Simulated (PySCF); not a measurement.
# CH4ClGa: core binding energies at several levels of theory

Aim: compute the core binding energies of CH4ClGa (`[CH3][GaH][Cl]`) at several levels, and see how far they spread and what each costs.

The runs use PySCF 2.14.0, with density-fitted response routines of our own; the level of theory stands in each step. All values are computed, except where a source is named. Atoms are numbered from 0 throughout.

## 1. The starting structure

7 atoms, charge 0, multiplicity 1; geometry from: GFN2-xTB. The atoms were then displaced at random by about 0.01 Å, so the start is not that level's minimum.

Bonds of the start (Å): C0–Ga1 2.01, Ga1–Cl2 2.07, C0–H3 1.11, C0–H4 1.09, C0–H5 1.07, Ga1–H6 1.59.

## 2. Optimising the geometry at PBE0-D3(BJ)/def2-SVP

The job: settings as JSON, then the geometry in Å.

```
{"job": {"xc": "PBE0", "basis": "def2-SVP", "d3": "d3bj", "grid": 1, "shake": 0.01, "kind": "geom"}, "charge": 0, "multiplicity": 1}
C     -0.941330    -0.203800    -0.137400
Ga     0.973610     0.347550     0.127830
Cl     2.433410    -1.117190     0.292490
H     -1.484160     0.544160    -0.747460
H     -1.471780    -0.282870     0.811270
H     -0.990090    -1.150200    -0.636800
H      1.514280     1.833260     0.240150
```

Started as:

```console
$ OMP_NUM_THREADS=1 python probes_run.py task.json out
```

One launch serves the whole session: the jobs run in the order shown.

Log:

```text
step   0  E = -2424.74315749  max force = 0.034340
step   1  E = -2424.74651835  max force = 0.012877
step   2  E = -2424.74741416  max force = 0.005270
step   3  E = -2424.74757753  max force = 0.002403
step   4  E = -2424.74759300  max force = 0.000513
step   5  E = -2424.74760162  max force = 0.000284
optimisation converged
```

Wall time 15 s (1 thread of Arm Neoverse V1, shared host); peak memory 0.36 GiB.

The steps of the relaxation:

```csv
step,energy from step 0 (eV),largest force component (eV/Å)
0,0.0000,1.7658
1,-0.0915,0.6622
2,-0.1158,0.2710
3,-0.1203,0.1236
4,-0.1207,0.0264
5,-0.1209,0.0146
```

Distances of close pairs at the start and the end, largest changes first:

```csv
bond,before (Å),after (Å),change (Å)
Ga1–Cl2,2.075,2.164,+0.090
C0–Ga1,2.010,1.951,-0.059
C0–H5,1.071,1.099,+0.028
Ga1–H6,1.585,1.561,-0.024
C0–H4,1.090,1.102,+0.012
C0–H3,1.107,1.099,-0.008
```

The final coordinates are the input of the step that follows.

```csv
at the end point,value
point group (found at 0.08 Å tolerance),C1
"rotational constants (GHz, main isotopes)","13.354, 3.218, 2.636"
dipole moment (D),2.46
```

## 3. Core-electron binding energies: SCAN, X2C

The job: settings as JSON, then the geometry in Å.

```
{"job": {"kind": "xps"}, "charge": 0, "multiplicity": 1}
C     -0.914516    -0.258300     0.054881
Ga     0.881430     0.486904    -0.104018
Cl     2.467633    -0.985320    -0.093975
H     -1.672002     0.383602    -0.416567
H     -1.165499    -0.358430     1.123472
H     -0.944335    -1.261717    -0.393443
H      1.383903     1.960655    -0.221664
```

Level: delta-SCF UKS SCAN, pcX-2 on the ionised atom, pcseg-1 elsewhere, spin-free X2C.

Log:

```text
ground state, core basis on atom 0 (C), 110 functions
  cycle   1  E = -2441.68964629  |g| = 4.92e-01
  cycle   2  E = -2441.60870572  |g| = 7.06e-01
  cycle   3  E = -2441.75590438  |g| = 4.88e-02
  cycle   4  E = -2441.75681152  |g| = 1.35e-02
  cycle   5  E = -2441.75686786  |g| = 4.83e-03
  cycle   6  E = -2441.75687091  |g| = 3.39e-03
  cycle   7  E = -2441.75687681  |g| = 4.05e-04
  E(ground) = -2442.01944792 Eh
hole in C 1s of atom 0
  cycle   1  E = -2430.50645476  |g| = 1.50e+00
  cycle   2  E = -2429.85387668  |g| = 1.78e+00
  cycle   3  E = -2431.02653614  |g| = 3.34e-01
  cycle   4  E = -2431.05313075  |g| = 2.02e-01
  cycle   5  E = -2431.08022882  |g| = 5.09e-02
  cycle   6  E = -2431.08181799  |g| = 7.32e-03
  cycle   7  E = -2431.08186147  |g| = 3.12e-03
  cycle   8  E = -2431.08187118  |g| = 8.77e-04
  cycle   9  E = -2431.08187404  |g| = 4.31e-04
  E(ion) = -2431.34292146 Eh   <S^2> = 0.7680   hole on atom = 1.000   binding energy = 290.523 eV
ground state, core basis on atom 2 (Cl), 121 functions
  cycle   1  E = -2441.94092359  |g| = 4.85e-01
  cycle   2  E = -2441.94107489  |g| = 4.34e-02
  cycle   3  E = -2441.94102879  |g| = 3.27e-02
  cycle   4  E = -2441.94125692  |g| = 1.09e-02
  cycle   5  E = -2441.94128598  |g| = 2.73e-03
  cycle   6  E = -2441.94128533  |g| = 2.35e-04
  E(ground) = -2442.18729123 Eh
hole in Cl 1s of atom 2
  cycle   1  E = -2336.76389567  |g| = 5.47e+00
  cycle   2  E = -2337.41218940  |g| = 2.08e+00
  cycle   3  E = -2337.85679005  |g| = 6.06e-01
  cycle   4  E = -2337.98521538  |g| = 2.24e-01
  cycle   5  E = -2338.00906688  |g| = 9.64e-02
  cycle   6  E = -2338.01409220  |g| = 2.35e-02
  cycle   7  E = -2338.01435646  |g| = 7.81e-03
  cycle   8  E = -2338.01438252  |g| = 2.13e-03
  cycle   9  E = -2338.01438475  |g| = 3.44e-04
  E(ion) = -2338.26907771 Eh   <S^2> = 0.7520   hole on atom = 1.000   binding energy = 2827.759 eV
hole in Cl 2p of atom 2
  cycle   1  E = -2433.90189490  |g| = 1.71e+00
  cycle   2  E = -2434.02227441  |g| = 1.18e+00
  cycle   3  E = -2434.35554712  |g| = 1.74e-01
  cycle   4  E = -2434.36262783  |g| = 1.27e-01
  cycle   5  E = -2434.37209594  |g| = 3.00e-02
  cycle   6  E = -2434.37263939  |g| = 7.13e-03
  cycle   7  E = -2434.37268097  |g| = 1.33e-03
  cycle   8  E = -2434.37268181  |g| = 2.40e-04
  E(ion) = -2434.62689122 Eh   <S^2> = 0.7518   hole on atom = 1.001   binding energy = 205.729 eV
  2p3/2 = 205.154 eV   2p1/2 = 206.808 eV
```

Run time: 7.6 s. Hardware: 1 thread of Arm Neoverse V1, shared host; peak memory 0.37 GiB.

Binding energies by hole, beside the orbital energy of the ground state; the difference holds orbital relaxation and, for a density functional, its self-interaction error:

```csv
hole,stands for,environment,ΔSCF (eV; 2p as the shell's mean),−ε (eV),⟨S²⟩
C1s on C0,C0,methyl carbon bonded to Ga,290.52,273.8,0.768
Cl1s on Cl2,Cl2,chlorine bonded to Ga,2827.76,2763.0,0.752
Cl2p on Cl2,Cl2,chlorine bonded to Ga,205.70,192.8,0.752
```

With the spin-orbit splitting: Cl2 2p3/2 205.15, 2p1/2 206.81 eV. The table gives each 2p level as the mean over the whole 2p shell (two parts 2p3/2, one part 2p1/2), which differs a little from the single hole in the log.

## 4. Core-electron binding energies: B3LYP, X2C

The job, as its differences from that of step 3:

```diff
@@ -1,2 +1,2 @@
-{"job": {"kind": "xps"}, "charge": 0, "multiplicity": 1}
+{"job": {"kind": "xps", "xc": "B3LYP"}, "charge": 0, "multiplicity": 1}
 C     -0.914516    -0.258300     0.054881
```

Method: delta-SCF UKS B3LYP, pcX-2 on the ionised atom, pcseg-1 elsewhere, spin-free X2C.

Log:

```text
ground state, core basis on atom 0 (C), 110 functions
  cycle   1  E = -2441.82051312  |g| = 4.60e-01
  cycle   2  E = -2441.77364181  |g| = 6.05e-01
  cycle   3  E = -2441.88167400  |g| = 2.38e-02
  cycle   4  E = -2441.88188949  |g| = 8.23e-03
  cycle   5  E = -2441.88191455  |g| = 2.31e-03
  cycle   6  E = -2441.88191412  |g| = 6.53e-04
  cycle   7  E = -2441.88191682  |g| = 1.40e-04
  E(ground) = -2441.88531140 Eh
hole in C 1s of atom 0
  cycle   1  E = -2430.63546994  |g| = 1.51e+00
  cycle   2  E = -2430.12001684  |g| = 1.72e+00
  cycle   3  E = -2431.17099290  |g| = 2.62e-01
  cycle   4  E = -2431.19453241  |g| = 1.10e-01
  cycle   5  E = -2431.20230363  |g| = 2.67e-02
  cycle   6  E = -2431.20277591  |g| = 3.20e-03
  cycle   7  E = -2431.20278380  |g| = 1.12e-03
  cycle   8  E = -2431.20278528  |g| = 4.33e-04
  E(ion) = -2431.20623670 Eh   <S^2> = 0.7604   hole on atom = 1.000   binding energy = 290.592 eV
ground state, core basis on atom 2 (Cl), 121 functions
  cycle   1  E = -2442.06473964  |g| = 2.63e-01
  cycle   2  E = -2442.06489023  |g| = 3.93e-02
  cycle   3  E = -2442.06490513  |g| = 2.38e-02
  cycle   4  E = -2442.06499905  |g| = 6.80e-03
  cycle   5  E = -2442.06501044  |g| = 1.37e-03
  cycle   6  E = -2442.06501293  |g| = 4.13e-05
  E(ground) = -2442.06871382 Eh
hole in Cl 1s of atom 2
  cycle   1  E = -2336.98147074  |g| = 5.52e+00
  cycle   2  E = -2337.66280885  |g| = 2.06e+00
  cycle   3  E = -2338.13364091  |g| = 5.34e-01
  cycle   4  E = -2338.22101499  |g| = 1.70e-01
  cycle   5  E = -2338.23358138  |g| = 6.35e-02
  cycle   6  E = -2338.23576314  |g| = 5.25e-03
  cycle   7  E = -2338.23577643  |g| = 2.04e-03
  cycle   8  E = -2338.23577886  |g| = 1.60e-04
  E(ion) = -2338.23963620 Eh   <S^2> = 0.7512   hole on atom = 1.000   binding energy = 2825.333 eV
hole in Cl 2p of atom 2
  cycle   1  E = -2434.04890361  |g| = 1.66e+00
  cycle   2  E = -2434.20937606  |g| = 1.14e+00
  cycle   3  E = -2434.50994835  |g| = 1.09e-01
  cycle   4  E = -2434.51212812  |g| = 8.81e-02
  cycle   5  E = -2434.51642501  |g| = 1.46e-02
  cycle   6  E = -2434.51654730  |g| = 1.07e-03
  cycle   7  E = -2434.51654747  |g| = 3.54e-04
  E(ion) = -2434.52030022 Eh   <S^2> = 0.7520   hole on atom = 1.001   binding energy = 205.403 eV
  2p3/2 = 204.784 eV   2p1/2 = 206.432 eV
```

Run time: 10 s. Hardware: 1 thread of Arm Neoverse V1, shared host; peak memory 0.45 GiB.

Binding energies by hole, beside the orbital energy of the ground state; the difference holds orbital relaxation and, for a density functional, its self-interaction error:

```csv
hole,stands for,environment,ΔSCF (eV; 2p as the shell's mean),−ε (eV),⟨S²⟩
C1s on C0,C0,methyl carbon bonded to Ga,290.59,277.1,0.760
Cl1s on Cl2,Cl2,chlorine bonded to Ga,2825.33,2771.3,0.751
Cl2p on Cl2,Cl2,chlorine bonded to Ga,205.33,195.5,0.752
```

With the spin-orbit splitting: Cl2 2p3/2 204.78, 2p1/2 206.43 eV. The table gives each 2p level as the mean over the whole 2p shell (two parts 2p3/2, one part 2p1/2), which differs a little from the single hole in the log.

## 5. X-ray photoelectron lines: PBE0, X2C

The job, as its differences from that of step 4:

```diff
@@ -1,2 +1,2 @@
-{"job": {"kind": "xps", "xc": "B3LYP"}, "charge": 0, "multiplicity": 1}
+{"job": {"kind": "xps", "xc": "PBE0"}, "charge": 0, "multiplicity": 1}
 C     -0.914516    -0.258300     0.054881
```

With the program's defaults for keys left out, this is: delta-SCF UKS PBE0, pcX-2 on the ionised atom, pcseg-1 elsewhere, spin-free X2C.

Log:

```text
ground state, core basis on atom 0 (C), 110 functions
  cycle   1  E = -2441.29496910  |g| = 4.13e-01
  cycle   2  E = -2441.27445126  |g| = 4.90e-01
  cycle   3  E = -2441.34533273  |g| = 1.67e-02
  cycle   4  E = -2441.34543639  |g| = 5.64e-03
  cycle   5  E = -2441.34544609  |g| = 6.70e-04
  cycle   6  E = -2441.34544637  |g| = 2.48e-04
  E(ground) = -2441.34892217 Eh
hole in C 1s of atom 0
  cycle   1  E = -2430.11959178  |g| = 1.51e+00
  cycle   2  E = -2429.75733145  |g| = 1.59e+00
  cycle   3  E = -2430.65934867  |g| = 2.43e-01
  cycle   4  E = -2430.68201530  |g| = 7.91e-02
  cycle   5  E = -2430.68589117  |g| = 2.18e-02
  cycle   6  E = -2430.68620685  |g| = 2.89e-03
  cycle   7  E = -2430.68621598  |g| = 1.17e-03
  cycle   8  E = -2430.68621620  |g| = 4.36e-04
  E(ion) = -2430.68974690 Eh   <S^2> = 0.7636   hole on atom = 1.000   binding energy = 290.051 eV
ground state, core basis on atom 2 (Cl), 121 functions
  cycle   1  E = -2441.52950597  |g| = 3.24e-01
  cycle   2  E = -2441.52960785  |g| = 3.37e-02
  cycle   3  E = -2441.52959054  |g| = 2.60e-02
  cycle   4  E = -2441.52974017  |g| = 5.87e-03
  cycle   5  E = -2441.52974963  |g| = 9.53e-04
  cycle   6  E = -2441.52975091  |g| = 7.42e-05
  E(ground) = -2441.53329906 Eh
hole in Cl 1s of atom 2
  cycle   1  E = -2336.46840336  |g| = 5.51e+00
  cycle   2  E = -2337.23177054  |g| = 1.95e+00
  cycle   3  E = -2337.65436688  |g| = 4.48e-01
  cycle   4  E = -2337.71446674  |g| = 1.34e-01
  cycle   5  E = -2337.72237683  |g| = 4.54e-02
  cycle   6  E = -2337.72347519  |g| = 3.82e-03
  cycle   7  E = -2337.72348317  |g| = 1.48e-03
  cycle   8  E = -2337.72348369  |g| = 1.25e-04
  E(ion) = -2337.72720529 Eh   <S^2> = 0.7512   hole on atom = 1.000   binding energy = 2824.708 eV
hole in Cl 2p of atom 2
  cycle   1  E = -2433.52055977  |g| = 1.66e+00
  cycle   2  E = -2433.73089848  |g| = 1.06e+00
  cycle   3  E = -2433.98400822  |g| = 8.87e-02
  cycle   4  E = -2433.98557249  |g| = 7.03e-02
  cycle   5  E = -2433.98828790  |g| = 1.07e-02
  cycle   6  E = -2433.98835402  |g| = 9.55e-04
  cycle   7  E = -2433.98835504  |g| = 3.77e-04
  E(ion) = -2433.99197241 Eh   <S^2> = 0.7523   hole on atom = 1.001   binding energy = 205.210 eV
  2p3/2 = 204.592 eV   2p1/2 = 206.237 eV
```

Wall time 9.9 s (1 thread of Arm Neoverse V1, shared host); peak memory 0.44 GiB.

The holes in one table. −ε is the ground-state orbital energy:

```csv
hole,stands for,environment,ΔSCF (eV; 2p as the shell's mean),−ε (eV),⟨S²⟩
C1s on C0,C0,methyl carbon bonded to Ga,290.05,278.5,0.764
Cl1s on Cl2,Cl2,chlorine bonded to Ga,2824.71,2776.4,0.751
Cl2p on Cl2,Cl2,chlorine bonded to Ga,205.14,196.8,0.752
```

With the spin-orbit splitting: Cl2 2p3/2 204.59, 2p1/2 206.24 eV. The table gives each 2p level as the mean over the whole 2p shell (two parts 2p3/2, one part 2p1/2), which differs a little from the single hole in the log.

## 6. Core holes by ΔSCF: PBE, X2C

The job, as its differences from that of step 5:

```diff
@@ -1,2 +1,2 @@
-{"job": {"kind": "xps", "xc": "PBE0"}, "charge": 0, "multiplicity": 1}
+{"job": {"kind": "xps", "xc": "PBE"}, "charge": 0, "multiplicity": 1}
 C     -0.914516    -0.258300     0.054881
```

Level: delta-SCF UKS PBE, pcX-2 on the ionised atom, pcseg-1 elsewhere, spin-free X2C.

Log:

```text
ground state, core basis on atom 0 (C), 110 functions
  cycle   1  E = -2441.18539456  |g| = 5.57e-01
  cycle   2  E = -2441.00822493  |g| = 9.26e-01
  cycle   3  E = -2441.27029630  |g| = 7.06e-02
  cycle   4  E = -2441.27223463  |g| = 3.00e-02
  cycle   5  E = -2441.27249643  |g| = 1.38e-02
  cycle   6  E = -2441.27256026  |g| = 1.55e-03
  cycle   7  E = -2441.27256228  |g| = 4.56e-04
  E(ground) = -2441.27717326 Eh
hole in C 1s of atom 0
  cycle   1  E = -2430.05806139  |g| = 1.52e+00
  cycle   2  E = -2429.04513662  |g| = 2.02e+00
  cycle   3  E = -2430.54890767  |g| = 3.74e-01
  cycle   4  E = -2430.55055367  |g| = 3.29e-01
  cycle   5  E = -2430.62415920  |g| = 5.96e-02
  cycle   6  E = -2430.62646314  |g| = 1.18e-02
  cycle   7  E = -2430.62656972  |g| = 3.06e-03
  cycle   8  E = -2430.62657747  |g| = 6.22e-04
  cycle   9  E = -2430.62657705  |g| = 2.05e-04
  E(ion) = -2430.63126803 Eh   <S^2> = 0.7612   hole on atom = 1.000   binding energy = 289.690 eV
ground state, core basis on atom 2 (Cl), 121 functions
  cycle   1  E = -2441.45813075  |g| = 4.13e-01
  cycle   2  E = -2441.45819844  |g| = 4.96e-02
  cycle   3  E = -2441.45798402  |g| = 4.68e-02
  cycle   4  E = -2441.45841858  |g| = 1.44e-02
  cycle   5  E = -2441.45847790  |g| = 3.46e-03
  cycle   6  E = -2441.45847982  |g| = 3.12e-04
  E(ground) = -2441.46323291 Eh
hole in Cl 1s of atom 2
  cycle   1  E = -2336.43986221  |g| = 5.56e+00
  cycle   2  E = -2336.89393901  |g| = 2.32e+00
  cycle   3  E = -2337.42397687  |g| = 8.06e-01
  cycle   4  E = -2337.64718298  |g| = 3.19e-01
  cycle   5  E = -2337.69018469  |g| = 1.63e-01
  cycle   6  E = -2337.70504146  |g| = 1.79e-02
  cycle   7  E = -2337.70521293  |g| = 7.71e-03
  cycle   8  E = -2337.70524364  |g| = 7.39e-04
  cycle   9  E = -2337.70524283  |g| = 2.49e-04
  E(ion) = -2337.71022140 Eh   <S^2> = 0.7509   hole on atom = 1.000   binding energy = 2823.263 eV
hole in Cl 2p of atom 2
  cycle   1  E = -2433.45980635  |g| = 1.67e+00
  cycle   2  E = -2433.46033708  |g| = 1.32e+00
  cycle   3  E = -2433.90508275  |g| = 2.09e-01
  cycle   4  E = -2433.91358296  |g| = 1.75e-01
  cycle   5  E = -2433.93094627  |g| = 3.78e-02
  cycle   6  E = -2433.93190397  |g| = 3.92e-03
  cycle   7  E = -2433.93191931  |g| = 9.51e-04
  cycle   8  E = -2433.93192158  |g| = 3.45e-04
  E(ion) = -2433.93676498 Eh   <S^2> = 0.7514   hole on atom = 1.001   binding energy = 204.806 eV
  2p3/2 = 204.167 eV   2p1/2 = 205.825 eV
```

Wall time 5.1 s (1 thread of Arm Neoverse V1, shared host); peak memory 0.44 GiB.

The holes in one table. −ε is the ground-state orbital energy:

```csv
hole,stands for,environment,ΔSCF (eV; 2p as the shell's mean),−ε (eV),⟨S²⟩
C1s on C0,C0,methyl carbon bonded to Ga,289.69,269.3,0.761
Cl1s on Cl2,Cl2,chlorine bonded to Ga,2823.26,2747.8,0.751
Cl2p on Cl2,Cl2,chlorine bonded to Ga,204.72,189.5,0.751
```

With the spin-orbit splitting: Cl2 2p3/2 204.17, 2p1/2 205.82 eV. The table gives each 2p level as the mean over the whole 2p shell (two parts 2p3/2, one part 2p1/2), which differs a little from the single hole in the log.

## 7. X-ray photoelectron lines: HF, X2C

The job, as its differences from that of step 6:

```diff
@@ -1,2 +1,2 @@
-{"job": {"kind": "xps", "xc": "PBE"}, "charge": 0, "multiplicity": 1}
+{"job": {"kind": "xps", "xc": "HF"}, "charge": 0, "multiplicity": 1}
 C     -0.914516    -0.258300     0.054881
```

With the program's defaults for keys left out, this is: delta-SCF UKS HF, pcX-2 on the ionised atom, pcseg-1 elsewhere, spin-free X2C.

Log:

```text
ground state, core basis on atom 0 (C), 110 functions
  cycle   1  E = -2439.09568952  |g| = 3.08e-01
  cycle   2  E = -2439.13162661  |g| = 1.12e-01
  cycle   3  E = -2439.13590620  |g| = 2.81e-02
  cycle   4  E = -2439.13631997  |g| = 3.96e-03
  cycle   5  E = -2439.13632871  |g| = 1.43e-03
  cycle   6  E = -2439.13632965  |g| = 3.58e-04
  E(ground) = -2439.13632965 Eh
hole in C 1s of atom 0
  cycle   1  E = -2427.90323016  |g| = 1.49e+00
  cycle   2  E = -2428.25982146  |g| = 7.83e-01
  cycle   3  E = -2428.46232948  |g| = 9.70e-02
  cycle   4  E = -2428.46646212  |g| = 2.02e-02
  cycle   5  E = -2428.46708925  |g| = 1.22e-02
  cycle   6  E = -2428.46743579  |g| = 5.05e-03
  cycle   7  E = -2428.46749568  |g| = 1.72e-03
  cycle   8  E = -2428.46750206  |g| = 4.65e-04
  E(ion) = -2428.46750206 Eh   <S^2> = 0.7866   hole on atom = 1.000   binding energy = 290.314 eV
ground state, core basis on atom 2 (Cl), 121 functions
  cycle   1  E = -2439.31833662  |g| = 1.15e-01
  cycle   2  E = -2439.31854070  |g| = 1.02e-02
  cycle   3  E = -2439.31855225  |g| = 3.02e-03
  cycle   4  E = -2439.31855432  |g| = 6.85e-04
  cycle   5  E = -2439.31855451  |g| = 1.99e-04
  E(ground) = -2439.31855451 Eh
hole in Cl 1s of atom 2
  cycle   1  E = -2334.14077626  |g| = 5.42e+00
  cycle   2  E = -2335.24836553  |g| = 1.15e+00
  cycle   3  E = -2335.36318997  |g| = 1.02e-01
  cycle   4  E = -2335.36496698  |g| = 1.24e-02
  cycle   5  E = -2335.36503126  |g| = 3.40e-03
  cycle   6  E = -2335.36504107  |g| = 1.35e-03
  cycle   7  E = -2335.36504301  |g| = 3.99e-04
  E(ion) = -2335.36504301 Eh   <S^2> = 0.7526   hole on atom = 1.000   binding energy = 2828.719 eV
hole in Cl 2p of atom 2
  cycle   1  E = -2431.32220798  |g| = 1.63e+00
  cycle   2  E = -2431.73071751  |g| = 5.61e-01
  cycle   3  E = -2431.77714942  |g| = 2.81e-02
  cycle   4  E = -2431.77759847  |g| = 9.00e-03
  cycle   5  E = -2431.77767179  |g| = 3.94e-03
  cycle   6  E = -2431.77769022  |g| = 1.49e-03
  cycle   7  E = -2431.77769335  |g| = 4.27e-04
  E(ion) = -2431.77769335 Eh   <S^2> = 0.7575   hole on atom = 1.001   binding energy = 205.197 eV
  2p3/2 = 204.648 eV   2p1/2 = 206.254 eV
```

Wall time 6.1 s (1 thread of Arm Neoverse V1, shared host); peak memory 0.44 GiB.

Binding energies by hole, beside the orbital energy of the ground state; the difference holds orbital relaxation and, for a density functional, its self-interaction error:

```csv
hole,stands for,environment,ΔSCF (eV; 2p as the shell's mean),−ε (eV),⟨S²⟩
C1s on C0,C0,methyl carbon bonded to Ga,290.31,305.7,0.787
Cl1s on Cl2,Cl2,chlorine bonded to Ga,2828.72,2862.0,0.753
Cl2p on Cl2,Cl2,chlorine bonded to Ga,205.18,217.6,0.758
```

With the spin-orbit splitting: Cl2 2p3/2 204.65, 2p1/2 206.25 eV. The table gives each 2p level as the mean over the whole 2p shell (two parts 2p3/2, one part 2p1/2), which differs a little from the single hole in the log.

## 8. X-ray photoelectron lines: SCAN, X2C

The job, as its differences from that of step 7:

```diff
@@ -1,2 +1,2 @@
-{"job": {"kind": "xps", "xc": "HF"}, "charge": 0, "multiplicity": 1}
+{"job": {"kind": "xps", "basis": "pcX-1"}, "charge": 0, "multiplicity": 1}
 C     -0.914516    -0.258300     0.054881
```

Level: delta-SCF UKS SCAN, pcX-1 on the ionised atom, pcseg-1 elsewhere, spin-free X2C.

Log:

```text
ground state, core basis on atom 0 (C), 89 functions
  cycle   1  E = -2441.67414195  |g| = 4.67e-01
  cycle   2  E = -2441.60124519  |g| = 6.70e-01
  cycle   3  E = -2441.73538385  |g| = 4.49e-02
  cycle   4  E = -2441.73618042  |g| = 1.42e-02
  cycle   5  E = -2441.73622959  |g| = 6.98e-03
  cycle   6  E = -2441.73624807  |g| = 2.22e-03
  cycle   7  E = -2441.73624904  |g| = 3.01e-04
  E(ground) = -2441.99889710 Eh
hole in C 1s of atom 0
  cycle   1  E = -2430.48878365  |g| = 1.50e+00
  cycle   2  E = -2429.84270869  |g| = 1.76e+00
  cycle   3  E = -2431.00230473  |g| = 3.44e-01
  cycle   4  E = -2431.03322652  |g| = 1.95e-01
  cycle   5  E = -2431.05880076  |g| = 5.09e-02
  cycle   6  E = -2431.06056420  |g| = 6.48e-03
  cycle   7  E = -2431.06060170  |g| = 2.28e-03
  cycle   8  E = -2431.06060417  |g| = 8.06e-04
  cycle   9  E = -2431.06060632  |g| = 3.51e-04
  E(ion) = -2431.32167874 Eh   <S^2> = 0.7678   hole on atom = 1.000   binding energy = 290.542 eV
ground state, core basis on atom 2 (Cl), 101 functions
  cycle   1  E = -2441.91663737  |g| = 3.15e-01
  cycle   2  E = -2441.91630748  |g| = 5.69e-02
  cycle   3  E = -2441.91548870  |g| = 7.52e-02
  cycle   4  E = -2441.91715334  |g| = 6.74e-03
  cycle   5  E = -2441.91715685  |g| = 2.24e-03
  cycle   6  E = -2441.91715702  |g| = 3.42e-04
  E(ground) = -2442.16351896 Eh
hole in Cl 1s of atom 2
  cycle   1  E = -2336.73957378  |g| = 5.47e+00
  cycle   2  E = -2337.42411523  |g| = 2.05e+00
  cycle   3  E = -2337.85086018  |g| = 5.80e-01
  cycle   4  E = -2337.96506800  |g| = 2.03e-01
  cycle   5  E = -2337.98490864  |g| = 8.46e-02
  cycle   6  E = -2337.98871933  |g| = 2.25e-02
  cycle   7  E = -2337.98898533  |g| = 5.27e-03
  cycle   8  E = -2337.98900185  |g| = 1.28e-03
  cycle   9  E = -2337.98900000  |g| = 2.40e-04
  E(ion) = -2338.24462675 Eh   <S^2> = 0.7521   hole on atom = 1.000   binding energy = 2827.777 eV
hole in Cl 2p of atom 2
  cycle   1  E = -2433.87630406  |g| = 1.71e+00
  cycle   2  E = -2434.02126196  |g| = 1.15e+00
  cycle   3  E = -2434.33019782  |g| = 1.52e-01
  cycle   4  E = -2434.33539585  |g| = 1.16e-01
  cycle   5  E = -2434.34348217  |g| = 2.31e-02
  cycle   6  E = -2434.34382774  |g| = 4.22e-03
  cycle   7  E = -2434.34384277  |g| = 9.42e-04
  cycle   8  E = -2434.34384459  |g| = 2.56e-04
  E(ion) = -2434.59922689 Eh   <S^2> = 0.7516   hole on atom = 1.001   binding energy = 205.835 eV
  2p3/2 = 205.251 eV   2p1/2 = 206.893 eV
```

Run time: 6.1 s. Hardware: 1 thread of Arm Neoverse V1, shared host; peak memory 0.44 GiB.

The holes in one table. −ε is the ground-state orbital energy:

```csv
hole,stands for,environment,ΔSCF (eV; 2p as the shell's mean),−ε (eV),⟨S²⟩
C1s on C0,C0,methyl carbon bonded to Ga,290.54,273.7,0.768
Cl1s on Cl2,Cl2,chlorine bonded to Ga,2827.78,2763.1,0.752
Cl2p on Cl2,Cl2,chlorine bonded to Ga,205.80,192.8,0.752
```

With the spin-orbit splitting: Cl2 2p3/2 205.25, 2p1/2 206.89 eV. The table gives each 2p level as the mean over the whole 2p shell (two parts 2p3/2, one part 2p1/2), which differs a little from the single hole in the log.

(Part 1 of 2 ends here.)
